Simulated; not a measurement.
# C3H8Sn: single point in a Gaussian basis from a Python script

Wanted for C3H8Sn: a single point in a Gaussian basis.

Program: an electronic-structure code, driven from Python. Level of theory: CAM-B3LYP/def2-SVP. These are calculated values, not measurements.

### 1 The structure

Bond lengths: C1–C2 1.474 Å, C2–Sn3 2.124 Å, Sn3–C4 2.133 Å, C1–H5 1.134 Å, C1–H6 1.177 Å, C1–H7 1.122 Å, C2–H8 1.111 Å, C2–H9 1.085 Å, C4–H10 1.093 Å, C4–H11 1.179 Å, C4–H12 1.060 Å. Angles (14 of 19 angles, heavy atoms first): C1–C2–Sn3 108.3°, C2–Sn3–C4 112.1°, C1–C2–H8 109.3°, C1–C2–H9 112.0°, Sn3–C2–H8 108.1°, Sn3–C2–H9 109.8°, C2–C1–H5 112.7°, C2–C1–H6 109.9°, C2–C1–H7 113.7°, Sn3–C4–H10 108.2°, Sn3–C4–H11 104.6°, Sn3–C4–H12 111.8°, H8–C2–H9 109.3°, H5–C1–H6 104.6°.

The script holds or builds the structure itself.

### 2 The code

c3h8sn_energy.py reads:

```python
"""Single point of C3H8Sn in a Gaussian basis."""

import dft as az
from ase import Atoms

atoms = Atoms(["C", "C", "Sn", "C", "H", "H", "H", "H", "H", "H", "H", "H"], positions=[
    (-0.7183, 1.3414, 0.461),
    (-0.6319, 0.1018, 1.254),
    (1.1522, -0.9142, 0.7082),
    (1.2344, -1.3224, -1.3836),
    (-0.8024, 1.1441, -0.653),
    (-1.7034, 1.9247, 0.7352),
    (0.1224, 2.0586, 0.6536),
    (-0.5659, 0.3604, 2.3323),
    (-1.4879, -0.5452, 1.0915),
    (1.1152, -0.3781, -1.9213),
    (0.2612, -1.9504, -1.6016),
    (2.1013, -1.8757, -1.6423),
])
geometry = az.Crystal.molecule_from_ase(atoms)

calculation = geometry.calculation().basis(gaussian="def2-SVP").functional("CAM-B3LYP").accuracy("high")
data = calculation.session().plan(threads=1).execute().report

for key in ("converged", "free_energy_ev", "reference_energy_ev", "n_frozen", "n_occupied", "n_virtual"):
    print(f"{key:22s} {data[key]}")

state = data["mean_field"]["state"]
print(f"mean field: {state['energy']['hartree']:.7f} Ha, <S^2> = {abs(state['spin_squared']):.4f}, stability: {state.get('stability', {}).get('kind')}")
```

### 3 The calls as engine input

The package turns the script's settings into the engine's input:

```yaml
crystal:
  periodic: [false, false, false]
  atoms:
    - { symbol: C, position_ang: [-0.7183, 1.3414, 0.461] }
    - { symbol: C, position_ang: [-0.6319, 0.1018, 1.254] }
    - { symbol: Sn, position_ang: [1.1522, -0.9142, 0.7082] }
    - { symbol: C, position_ang: [1.2344, -1.3224, -1.3836] }
    - { symbol: H, position_ang: [-0.8024, 1.1441, -0.653] }
    - { symbol: H, position_ang: [-1.7034, 1.9247, 0.7352] }
    - { symbol: H, position_ang: [0.1224, 2.0586, 0.6536] }
    - { symbol: H, position_ang: [-0.5659, 0.3604, 2.3323] }
    - { symbol: H, position_ang: [-1.4879, -0.5452, 1.0915] }
    - { symbol: H, position_ang: [1.1152, -0.3781, -1.9213] }
    - { symbol: H, position_ang: [0.2612, -1.9504, -1.6016] }
    - { symbol: H, position_ang: [2.1013, -1.8757, -1.6423] }
accuracy: high
basis:
  gaussian:
    orbitals: def2-SVP
hamiltonian:
  xc: cam_b3lyp
```

### 4 Running it

Launch:

```console
> python c3h8sn_energy.py
```

Log:

```text
converged              True
free_energy_ev         -9066.593187279877
reference_energy_ev    -9066.593187279877
n_frozen               0
n_occupied             [24, 24]
n_virtual              [84, 84]
mean field: -333.1911541 Ha, <S^2> = 0.0000, stability: minimum
```

Run time: 14 s. Hardware: 1 thread of Arm Neoverse V2, shared host; peak memory 0.59 GiB.

Lines on the test bed's own set-up are left out of the output.

### 5 What the engine kept of the run

The report of the run holds:

| item | value |
| --- | --- |
| SCF cycles in all | 28 |
| orbitals | 108 |
| total energy (eV) | -9066.59319 |

### 6 Results

| quantity | value |
| --- | --- |
| total energy | -9066.5932 eV |

The run converged in 28 cycles with 108 orbitals. The geometry is a force-field or estimated start, not a minimum of this method, and the basis set is short of its limit. def2 sets replace the cores of elements past krypton by effective core potentials.
